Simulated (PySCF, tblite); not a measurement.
# C₃H₉BN₂S: geometry, infrared bands and NMR shifts

Aim: predict the infrared bands and NMR shifts of C₃H₉BN₂S (`C=CSCB(N)N`).

Programs: tblite 0.8.0 and PySCF 2.14.0, with density-fitted response routines of our own. Each step states its level of theory. These are calculated values for one molecule in the gas phase, unless marked as measured. Atoms are numbered from 0 throughout.

### 1 The molecule as given

16 atoms, charge 0, multiplicity 1; geometry from: force field or distance geometry start.

Bonds of the start (Å): C0–C1 1.33, C1–S2 1.77, S2–C3 1.81, C3–B4 1.61, B4–N5 1.55, B4–N6 1.51, C0–H7 1.09, C0–H8 1.10, C1–H9 1.12, C3–H10 1.13, C3–H11 1.11, N5–H12 1.05, N5–H13 1.04, N6–H14 1.04, N6–H15 1.04.

### 2 Geometry optimisation with GFN2-xTB

Job settings and geometry (Å):

```
{"job": {"kind": "relax", "xc": "GFN2-xTB", "basis": "xTB"}, "charge": 0, "multiplicity": 1}
C      2.758600     0.704300     0.460100
C      2.226800    -0.496400     0.268100
S      0.984000    -0.873200    -0.932000
C     -0.623500    -1.230200    -0.188400
B     -1.208100     0.071900     0.546200
N     -2.725100    -0.011600     0.828800
N     -0.673500     1.409900     0.101000
H      3.513100     0.808200     1.234000
H      2.443300     1.578100    -0.128300
H      2.600500    -1.321400     0.921700
H     -0.546200    -2.082400     0.556900
H     -1.342900    -1.461800    -1.004500
H     -3.214900    -0.128100    -0.097200
H     -2.874100    -0.870600     1.399500
H      0.081800     1.810300     0.691600
H     -1.407600     2.101900    -0.133900
```

The run is started by

```console
OMP_NUM_THREADS=1 python probes_run.py task.json out
```

This one command runs all jobs of the session in turn.

**Question.** This job is followed by: GFN2-xTB harmonic vibrations, gas phase; GIAO PBE0/pcSseg-1 NMR shielding, non-relativistic, gas phase. What will the session give for the following? strongest single infrared mode (GFN2-xTB); zero-point energy (GFN2-xTB); ¹³C shifts against TMS (PBE0/pcSseg-1); ¹H shifts against TMS (PBE0/pcSseg-1, means over atoms taken as alike); ³³S shifts against CS2 (PBE0/pcSseg-1); ¹¹B shifts against BF3·OEt2 (PBE0/pcSseg-1); ¹⁵N shifts against NH3 (PBE0/pcSseg-1, means over atoms taken as alike); surface potential, least and greatest.

**Answer**, as computed:

| quantity | value |
| --- | --- |
| strongest single infrared mode (GFN2-xTB) | 488 cm⁻¹, 361 km/mol |
| zero-point energy (GFN2-xTB) | 78.8 kcal/mol |
| ¹³C shifts against TMS (PBE0/pcSseg-1) | 149.3, 112.5, 24.4 ppm |
| ¹H shifts against TMS (PBE0/pcSseg-1, means over atoms taken as alike) | 6.20, 5.32, 5.21, 2.44, 1.93 ppm |
| ³³S shifts against CS2 (PBE0/pcSseg-1) | 37 ppm |
| ¹¹B shifts against BF3·OEt2 (PBE0/pcSseg-1) | 26.1 ppm |
| ¹⁵N shifts against NH3 (PBE0/pcSseg-1, means over atoms taken as alike) | 68.9 ppm |
| surface potential, least and greatest | -1.10 V and 1.67 V |

In words: Over 186 steps the energy fell by 2.252 eV; of the close pairs, B4–N5 changed most, 1.545 to 1.403 Å. All 42 modes are real, so the xTB geometry is a minimum. The strongest single mode, at 488 cm⁻¹, is spread over several atoms, H12, H14, H15, N6 among them. GFN2-xTB is a fitted tight-binding method: band positions and strengths are rough. Its intensities can rank the bands wrongly. At PBE0/pcSseg-1: The largest span, 365 ppm, is at S2, where the paramagnetic term is -591 ppm.

Wall-clock times with 16 atoms in the input: PBE0/pcSseg-1 NMR shielding in PySCF, 55 s, on one thread of Arm Neoverse N1. The hosts were shared, so the times are rough.
